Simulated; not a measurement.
# Gd2SO2 (Ce2O2S type): the equilibrium volume, part 4 of 4

Aim: the volume at which the pressure of Gd2SO2 (Ce2O2S type) vanishes.

DFT r²SCAN, scalar-relativistic, plane waves, PAW (the target; the first runs use scalar-relativistic PBE). The steps go on from the part before.

**5. Next volume: 17.158 Å³/atom, shape and atoms relaxed**

Input file input.yaml:

```yaml
crystal:
  lattice:
    - [3.8539682987, 0.0, 0.0]
    - [-1.9269841493, 3.337634452, 0.0]
    - [0.0, 0.0, 6.6694522373]
  atoms:
    - { symbol: Gd, position: [0.3333333333, 0.6666666667, 0.2817840678], spin: 7.55 }
    - { symbol: Gd, position: [0.6666666667, 0.3333333333, 0.7182159322], spin: 7.55 }
    - { symbol: O, position: [0.3333333333, 0.6666666667, 0.6287619757] }
    - { symbol: O, position: [0.6666666667, 0.3333333333, 0.3712380243] }
    - { symbol: S, position: [0.0, 0.0, 0.0] }
basis:
  ecutwfc: 500
  ecutrho_ratio: 4
kpoints:
  mp_grid: { grid: [8, 8, 4] }
hamiltonian:
  xc: r2scan
scf:
  occupations: { method: gaussian, width: 0.05 }
output:
  forces: true
  stress: true
  eigenvalues: true
  populations: true
magnetization:
  spin_polarized: true
relax:
  f_tol: 0.01
  max_steps: 40
  cell: { stress_tol: 0.1, fix: [volume] }
```

On the command line:

```console
$ dft run input.yaml --threads 4 --pin off --max-ram 8192MiB --backend cpu --events-out ev --progress --plain --runs-dir out
```

The program printed:

```text
Warning: RAYON_NUM_THREADS=4 ignored (pool sized by the plan → 4); use --threads N
Gd: projections on atomic orbitals take those of the free atom [Kr 4d10] 4f7 5s2 5p6 5d1 6s2, of charge +0.00 (hamiltonian.pseudopotentials.projection_atoms); the dataset's partial waves leave at most 2.5e-4 of an orbital's norm unspanned inside its sphere
Engine: dft, aarch64-unknown-linux-gnu
Pseudopotentials: kind: paw
Pseudopotential: Gd, paw, valence charge 18, recommended cutoff 500 eV (meta_gga), Gd.paw
Pseudopotential: O, paw, valence charge 6, recommended cutoff 500 eV (meta_gga), O.paw
Pseudopotential: S, paw, valence charge 6, recommended cutoff 500 eV (meta_gga), S.paw
Functional definition: r2SCAN
  parameter k0 = 0.174
  parameter k1 = 0.065
  parameter a1 = 4.9479
  exchange = r2scan_x(k0 = k0, k1 = k1, a1 = a1)
  correlation = r2scan_c
Crystal: 5 atoms, lattice volume = 85.790 Å³
Basis set: ecut = 500 eV, 2143 PW (Γ), exchange–correlation on 120×120×200 points (64 copies of the dense FFT grid, shifted against one another)
Bands: 42, of which v1, the nominal top of the filled ones, is band 27 counted from 1 (26 counted from 0)
Symmetry: 12 space group operations
Space group: P-3m1 (ITA 164), of the structure as read, at distance tolerance 4.4e-5 Å
Magnetic group: BNS 164.85 (UNI 1315), of the structure as read, at distance tolerance 4.4e-5 Å
k-points: 35 of 256
Non-local potential: Gd, projectors of the file, l = 0: 3, l = 1: 2, l = 2: 2, l = 3: 3
Non-local potential: O, projectors of the file, l = 0: 2, l = 1: 2, l = 2: 1
Non-local potential: S, projectors of the file, l = 0: 2, l = 1: 2, l = 2: 2
PAW form: soft (Blöchl's): semilocal exchange-correlation on the pseudo side does not see the compensation charge
PAW frozen core: Gd, regenerated for the run's functional (the file was generated under x = pbe(κ = 0.804, μ = 0.2195149727645171), c = pbe(β = 0.06672455060314922))
PAW frozen core: O, regenerated for the run's functional (the file was generated under x = pbe(κ = 0.804, μ = 0.2195149727645171), c = pbe(β = 0.06672455060314922))
PAW frozen core: S, regenerated for the run's functional (the file was generated under x = pbe(κ = 0.804, μ = 0.2195149727645171), c = pbe(β = 0.06672455060314922))
PAW one-centre angular grid: Gd, 2702 points (default); XC on 224 Gauss nodes
PAW one-centre angular grid: O, 302 points (default); XC on 160 Gauss nodes
PAW one-centre angular grid: S, 302 points (default); XC on 160 Gauss nodes
Initial density: superposition of atomic densities (chi_scale 0.1, normalization cell, long waves kept (reshape's long-wave potential 0.28 eV rms))
Starting moments: Σ|m| = 15.1 μB on 2 of 5 sites
Initial wavefunctions: pseudopotential atomic-orbital guess
Functional: x = r2scan, c = r2scan; τ floored in thin density (d = 2e-4 eV/Å³)
SCF iter   1: F=—  HF=-20747.078174 eV  |F-HF|=—  |Δ(HF+E_count)|=         —  Δρ=4.79e-2 (↑4.79e-2 ↓4.55e-2)  dr2=5.64e0  dr2_τ=6.22e-2  dr2_m=6.89e-1  M=14.000 μB ∫|m|=14.027 μB  β_m=1.00  ethr=3.10e-3  ⟨swp⟩=5.7  Hψ=10789  notcnv=0
Mixer restart at iter 1: flushing history
preconditioner: auto → Resta (q_TF=auto, 2.526 Å⁻¹)  ε∞=5.7  [insulator: Δε(μ)=1.444 eV  Ē_g=13.122 eV  σ=0.050 eV  W_gap=1.00  n_scr=22 (ndim 8)  ℏωp=28.3 eV  f_vac=0.000  D(μ)=0.00/eV (n_scr^D=0)  ε∞_Penn≈5.7]
spin=Collinear: Resta preconditioning applied to the charge; magnetization (m = ρ↑ − ρ↓) channel mixes plain (no charge-response kernel on spin).
SCF iter   2: F=—  HF=-20746.660511 eV  |F-HF|=—  |Δ(HF+E_count)|=   4.18e-1  Δρ=2.05e-2 (↑1.90e-2 ↓2.05e-2)  dr2=1.73e0  dr2_τ=2.08e-2  dr2_m=3.08e-2  M=14.000 μB ∫|m|=14.002 μB  β_m=1.00  ethr=3.10e-3  ⟨swp⟩=2.8  Hψ=5926  notcnv=0  defer=266  κ⁻¹=1.0e0(r=1)
SCF iter   3: F=—  HF=-20746.859380 eV  |F-HF|=—  |Δ(HF+E_count)|=   1.99e-1  Δρ=1.27e-2 (↑1.24e-2 ↓1.27e-2)  dr2=7.59e-1  dr2_τ=4.83e-3  dr2_m=7.21e-4  M=14.000 μB ∫|m|=14.006 μB  β_m=1.00  ethr=3.10e-3  ⟨swp⟩=2.2  Hψ=4092  notcnv=0  defer=269  κ⁻¹=4.4e-2(r=2)
SCF iter   4: F=—  HF=-20747.304380 eV  |F-HF|=—  |Δ(HF+E_count)|=   4.45e-1  Δρ=5.49e-3 (↑5.34e-3 ↓5.49e-3)  dr2=1.25e-1  dr2_τ=6.60e-4  dr2_m=5.43e-4  M=14.000 μB ∫|m|=14.085 μB  β_m=1.00  ethr=1.40e-3  ⟨swp⟩=3.2  Hψ=5988  notcnv=0  defer=258  κ⁻¹=1.2e-2(r=3)
SCF iter   5: F=—  HF=-20747.359893 eV  |F-HF|=—  |Δ(HF+E_count)|=   5.55e-2  Δρ=3.33e-3 (↑3.12e-3 ↓3.33e-3)  dr2=3.81e-2  dr2_τ=2.44e-4  dr2_m=6.61e-5  M=14.000 μB ∫|m|=14.142 μB  β_m=1.00  ethr=2.32e-4  ⟨swp⟩=3.1  Hψ=6042  notcnv=0  defer=259  κ⁻¹=1.7e-3(r=4)
SCF iter   6: F=—  HF=-20747.353990 eV  |F-HF|=—  |Δ(HF+E_count)|=   5.90e-3  Δρ=1.04e-3 (↑8.97e-4 ↓1.04e-3)  dr2=4.06e-3  dr2_τ=4.79e-5  dr2_m=3.98e-5  M=14.000 μB ∫|m|=14.169 μB  β_m=1.00  ethr=7.05e-5  ⟨swp⟩=2.5  Hψ=5491  notcnv=0  defer=259  κ⁻¹=3.0e-4(r=5)
SCF iter   7: F=—  HF=-20747.353745 eV  |F-HF|=—  |Δ(HF+E_count)|=   2.45e-4  Δρ=8.62e-4 (↑8.41e-4 ↓8.62e-4)  dr2=1.57e-3  dr2_τ=2.56e-5  dr2_m=5.07e-6  M=14.000 μB ∫|m|=14.170 μB  β_m=1.00  ethr=7.51e-6  ⟨swp⟩=2.3  Hψ=4624  notcnv=0  defer=259  κ⁻¹=1.2e-4(r=6)
SCF iter   8: F=—  HF=-20747.356383 eV  |F-HF|=—  |Δ(HF+E_count)|=   2.64e-3  Δρ=5.06e-4 (↑4.36e-4 ↓5.06e-4)  dr2=5.38e-4  dr2_τ=5.80e-6  dr2_m=3.68e-6  M=14.000 μB ∫|m|=14.162 μB  β_m=1.00  ethr=2.91e-6  ⟨swp⟩=2.5  Hψ=4823  notcnv=0  defer=259  κ⁻¹=2.3e-5(r=7)
SCF iter   9: F=—  HF=-20747.356977 eV  |F-HF|=—  |Δ(HF+E_count)|=   5.94e-4  Δρ=1.84e-4 (↑1.80e-4 ↓1.84e-4)  dr2=1.17e-4  dr2_τ=4.74e-7  dr2_m=4.23e-7  M=14.000 μB ∫|m|=14.160 μB  β_m=1.00  ethr=9.96e-7  ⟨swp⟩=2.0  Hψ=4689  notcnv=0  defer=259  κ⁻¹=6.7e-6(r=8)
SCF iter  10: F=—  HF=-20747.356975 eV  |F-HF|=—  |Δ(HF+E_count)|=   2.49e-6  Δρ=7.85e-5 (↑6.27e-5 ↓7.85e-5)  dr2=1.58e-5  dr2_τ=1.74e-7  dr2_m=6.71e-7  M=14.000 μB ∫|m|=14.159 μB  β_m=1.00  ethr=2.16e-7  ⟨swp⟩=2.1  Hψ=4839  notcnv=0  defer=259  κ⁻¹=4.3e-6(r=8)
SCF iter  11: F=—  HF=-20747.356968 eV  |F-HF|=—  |Δ(HF+E_count)|=   7.19e-6  Δρ=3.00e-5 (↑2.99e-5 ↓3.00e-5)  dr2=1.72e-6  dr2_τ=4.37e-8  dr2_m=2.00e-8  M=14.000 μB ∫|m|=14.158 μB  β_m=1.00  ethr=2.92e-8  ⟨swp⟩=2.5  Hψ=4828  notcnv=0  defer=259  κ⁻¹=1.8e-6(r=8)
SCF iter  12: F=—  HF=-20747.356970 eV  |F-HF|=—  |Δ(HF+E_count)|=   1.91e-6  Δρ=2.37e-5 (↑1.79e-5 ↓2.37e-5)  dr2=8.41e-7  dr2_τ=2.05e-8  dr2_m=2.15e-8  M=14.000 μB ∫|m|=14.158 μB  β_m=1.00  ethr=3.18e-9  ⟨swp⟩=2.2  Hψ=4724  notcnv=0  defer=259  κ⁻¹=2.5e-6(r=8)
SCF iter  13: F=—  HF=-20747.356971 eV  |F-HF|=—  |Δ(HF+E_count)|=   1.00e-6  Δρ=7.53e-6 (↑7.53e-6 ↓4.97e-6)  dr2=7.15e-8  dr2_τ=1.05e-9  dr2_m=3.42e-9  M=14.000 μB ∫|m|=14.159 μB  β_m=1.00  ethr=1.56e-9  ⟨swp⟩=2.1  Hψ=4703  notcnv=0  defer=259  κ⁻¹=7.9e-7(r=8)
SCF iter  14: F=—  HF=-20747.356970 eV  |F-HF|=—  |Δ(HF+E_count)|=   2.94e-8  Δρ=4.32e-6 (↑4.32e-6 ↓3.84e-6)  dr2=2.07e-8  dr2_τ=5.20e-10  dr2_m=3.80e-10  M=14.000 μB ∫|m|=14.159 μB  β_m=1.00  ethr=1.32e-10  ⟨swp⟩=11.0  Hψ=13701  notcnv=0  κ⁻¹=2.3e-6(r=8)
SCF iter  15: F=-20747.356970 eV  HF=-20747.356970 eV  |F-HF|=6.27e-9  |Δ(HF+E_count)|=   6.68e-9  Δρ=1.92e-6 (↑1.77e-6 ↓1.92e-6)  dr2=4.09e-9  dr2_τ=1.97e-10  dr2_m=1.03e-10  M=14.000 μB ∫|m|=14.159 μB  ethr=3.84e-11  ⟨swp⟩=4.5  Hψ=9516  notcnv=0
SCF 1 converged in 15 iterations: F = -20747.356970 eV  dr2 = 4.09e-9
relax step   1: F+E_penalty+E_count = -20747.35697050 eV  Δ(F+E_penalty+E_count) = +0.000e0 eV  max|allowed force component| = 2.046e-2 eV/Å  Δτ_max = 0.0000 Å  P = +0.013 GPa  Ω = 85.790 Å³  fix = [volume]  reactions: volume +0.013 GPa  (15 SCF iters, dr2 threshold 1.00e-7 eV, accepted)
[... 14 lines left out ...]
relax step   2: F+E_penalty+E_count = -20747.35692322 eV  Δ(F+E_penalty+E_count) = +4.727e-5 eV  max|allowed force component| = 3.462e-2 eV/Å  Δτ_max = 0.0023 Å  P = -0.040 GPa  Ω = 85.790 Å³  energy of the carried Pulay correction = -2.463e-17 eV  fix = [volume]  (7 SCF iters, dr2 threshold 2.62e-8 eV, rejected (line search))
[... 13 lines left out ...]
relax step   3: F+E_penalty+E_count = -20747.35699047 eV  Δ(F+E_penalty+E_count) = -1.998e-5 eV  max|allowed force component| = 4.135e-3 eV/Å  Δτ_max = 0.0008 Å  P = -0.007 GPa  Ω = 85.790 Å³  energy of the carried Pulay correction = -8.211e-18 eV  fix = [volume]  reactions: volume -0.007 GPa  (9 SCF iters, accepted)
[... 10 lines left out ...]
relax step   4: F+E_penalty+E_count = -20747.35699238 eV  Δ(F+E_penalty+E_count) = -1.906e-6 eV  max|allowed force component| = 4.131e-3 eV/Å  Δτ_max = 0.0000 Å  P = -0.007 GPa  Ω = 85.790 Å³  fix = [volume]  reactions: volume -0.007 GPa  stress off target by 2.09e-2 GPa on what of the cell is left free  SCF on the basis re-selected at this cell (its energy is not comparable with the rows above)  (5 SCF iters)
basis re-selected at this cell: Δ(F+E_penalty+E_count) = -1.906e-6 eV, ΔP = -0.000 GPa vs the last step (what re-selecting the basis moved, of the pressure what is left beyond the Pulay correction that the steps carried, after the strain that the cell walked since its last selection, with what the two solves' SCF thresholds leave and, on support functions, any second-order correction that the steps lacked; it is no measure of the basis error at this ecutwfc). This SCF's stress stands 2.09e-2 GPa from its target on what of the cell is left free (relax.cell.stress_tol is 1.00e-1 GPa) and its largest allowed force component is 4.13e-3 eV/Å (relax.f_tol is 1.00e-2 eV/Å): within both
SCF converged after 5 iterations
Stability not checked: this state was not tested for a lower state beside it, because the mixer in use, unlike msr1, does not test its closes by its own steps (another_mixer; see scf.mixing.algorithm and scf.lower_state_search)
Magnetization: 14.0000 μB (34.0000 up, 20.0000 down)
Absolute magnetization: 14.1589 μB (∫|ρ↑−ρ↓|, with the PAW one-centre terms)
Spin contamination: 0.0228 ħ² per cell (⟨S²⟩ above its minimum at these occupations)
Per-site moments (μB) at R_I (Å): [(6.86077110989298, 0.9503364207333341), (6.860771109892981, 0.9503364207333341), (-0.02343404559423742, 0.9503364207333341), (-0.023434045594236515, 0.9503364207333341), (-0.02245771582603697, 1.2012180961687513)]
Free energy (F): -20747.356992 eV
Harris-Foulkes:  -20747.356992 eV  (|F-HF|=1.82e-10)
Internal energy: -20747.356992 eV  (E = F + TS)
E sigma→0 (E₀):  -20747.356992 eV
Fermi energy:    12.236030 eV
--- Per-component energies (eV) ---
  E_band       = -15.837998
  E_kinetic    = 1269.619127
  E_local      = -5083.690380  (includes V_loc(G=0)·N_el)
  E_nonlocal   = 693.298697
  E_hartree    = 2102.397097
  E_xc         = -695.292504
  E_vxc        = -878.673829  (∫ρ·V_xc dr)
  E_paw        = -13865.927646  (= ΣΔE_a)
  E_vpaw       = -269.479187  (= ΣTr[D̂ρ^β])
  E_aug_tail   = 0.002061  (compensation charges beyond the density's cutoff)
  E_vtau       = 48.290634  (kinetic-family band-sum trace: ∫τ·v_τ [+ j·A + Jᵃ·Aᵃ] dr)
  E_ewald      = -5168.268447
  E_core_change = 0.505002  (= ΣΔE_core)
  E_smearing   = -0.000000  (= −TS)
  E_closure    = 0.000000  (closes the sum)
  Σ components = -20747.356992   (vs F -20747.356992, Δ=0.00e0)
--- Forces (eV/Å), atoms counted from 1 ---
  atom   1  Gd    -0.00000000     0.00000000    -0.00105281
  atom   2  Gd     0.00000000    -0.00000000     0.00105281
  atom   3  O     -0.00000000     0.00000000     0.00413089
  atom   4  O      0.00000000    -0.00000000    -0.00413089
  atom   5  S     -0.00000000    -0.00000000     0.00000000
  max |Σ_I F_I| component: 4.63e-17 eV/Å
--- Stress (GPa, compression-positive) ---
       -0.017216      -0.000000       0.000000
       -0.000000      -0.017216      -0.000000
        0.000000      -0.000000       0.014066
  P = ⅓ Tr σ = -0.0068 GPa (-0.068 kbar)
--- Band table (eV; the first three rows and the last of 70) ---
  k-point 0 ↑: bands = ["-34.0878", "-34.0498", "-11.5482", "-10.7638", "-10.7638", "-10.6889", "-10.6889", "-10.6863", "-6.9887", "-6.7879", "-0.8265", "6.9246", "6.9324", "6.9324", "7.0351", "7.1045", "7.1045", "7.4663", "7.5391", "7.5391", "7.5821", "7.5977", "7.5977", "7.6279", "7.6309", "7.8462", "7.8462", "7.8626", "8.0694", "8.0694", "8.3377", "10.4145", "10.6481", "10.6481", "14.2647", "15.1609", "15.1609", "15.9980", "16.8885", "16.8885", "17.0718", "18.0537"]
[... 3 lines left out ...]
--- Relaxed structure (3 steps of the walk, 2 accepted, 1 SCFs on fresh bases) ---
  F+E_penalty+E_count = -20747.35699238 eV   max|allowed force component| = 4.131e-3 eV/Å   (the final SCF, on the basis selected at the relaxed cell)
  cell:  # Å, volume = 85.7901 Å³
    - [3.8537782933602025, -2.8866206352988993e-11, -5.220352934248037e-32]
    - [-1.9268891466551026, 3.3374699026174075, -6.089852218476942e-21]
    - [-1.8149131290801102e-31, -1.2169091339183108e-20, 6.670109910094547]
  atoms:
    - { symbol: Gd, position: [0.33333333333333326, 0.6666666666666666, 0.28165753546294914] }
    - { symbol: Gd, position: [0.6666666666666665, 0.33333333333333326, 0.7183424645370508] }
    - { symbol: O, position: [0.33333333333333326, 0.6666666666666666, 0.6287431800243609] }
    - { symbol: O, position: [0.6666666666666665, 0.33333333333333326, 0.37125681997563903] }
    - { symbol: S, position: [-7.15251259719916e-36, -2.6447410700060695e-36, -3.7750508996830204e-36] }
--- Löwdin populations: 5 sites ---
  site symbol       q [e]    m [muB]
     0     Gd     17.0583     7.0164
     1     Gd     17.0583     7.0164
     2      O      6.6472    -0.0117
     3      O      6.6472    -0.0117
     4      S      6.4779    -0.0177
  spilling = 0.002057 (of n_electrons = 54.000000)
```

Wall time 55 s (4 threads of Arm Neoverse V1, shared host); peak memory 0.81 GiB.

How the relaxation went:

```
step  energy from step 1 (meV/atom)  largest force component (eV/Å)  pressure (GPa)  volume (Å³/atom)
   1                            0.0                           0.020            0.01            17.158
   2                            0.0                           0.035           -0.04            17.158
   3                            0.0                           0.004           -0.01            17.158
   4                            0.0                           0.004           -0.01            17.158
```

Step 1 is the start. Step 2 was tried and not accepted. Step 4 repeats the geometry before it on a plane-wave basis chosen anew for the final cell, which leaves the energy as it was. The run keeps the 12 symmetry operations that it found, so it can't reach a distortion that breaks them.

This gives: volume 17.158 Å³/atom, pressure -0.01 GPa, gap on the mesh 2.97 eV, moments in the atoms' spheres Gd 6.86 μB.

**6. The volume search in one table**

```
step   level   mesh       relaxed  volume (Å³/atom)  pressure (GPa)
   2     PBE  6×6×4           all            17.344            0.00
   3  r²SCAN  8×8×4  shape, atoms            17.344           -1.30
   4  r²SCAN  8×8×4  shape, atoms            17.194           -0.26
   5  r²SCAN  8×8×4  shape, atoms            17.158           -0.01
```

How the cell compares, before and after:

| cell as typed | before | after | change |
| --- | --- | --- | --- |
| a (Å) | 3.886 | 3.854 | -0.8 % |
| b (Å) | 3.886 | 3.854 | -0.8 % |
| c (Å) | 6.619 | 6.670 | +0.8 % |
| volume (Å³/atom) | 17.317 | 17.158 | -0.9 % |
| shortest distance (Å) | 2.317 | 2.304 | -0.6 % |
| space group | P-3m1 | P-3m1 | same |

**7. What came out**

This closing draws on all 4 parts. Changes of volume or cell count from the first structure of part 1.

| quantity | value |
| --- | --- |
| volume | 17.158 Å³/atom |
| pressure | -0.01 GPa |
| conventional cell | a = 3.854 Å, b = 3.854 Å, c = 6.670 Å, α = 90.00°, β = 90.00°, γ = 120.00° |
| gap on the mesh | 2.97 eV |
| spin moments in spheres | Gd 6.86 μB |

In words: From the first run shown, the volume went from 17.32 to 17.16 Å³/atom (-0.9 %) in 4 runs, where the pressure is zero within 0.01 GPa. r²SCAN puts the volume about 1 % below the PBE estimate, which also had a coarser mesh. No U or exact exchange acts on the open f shell of Gd, so the gap holds for this level alone and is likely too small. Spin–orbit coupling is left out, though the cell holds Gd; it splits the 4f levels.
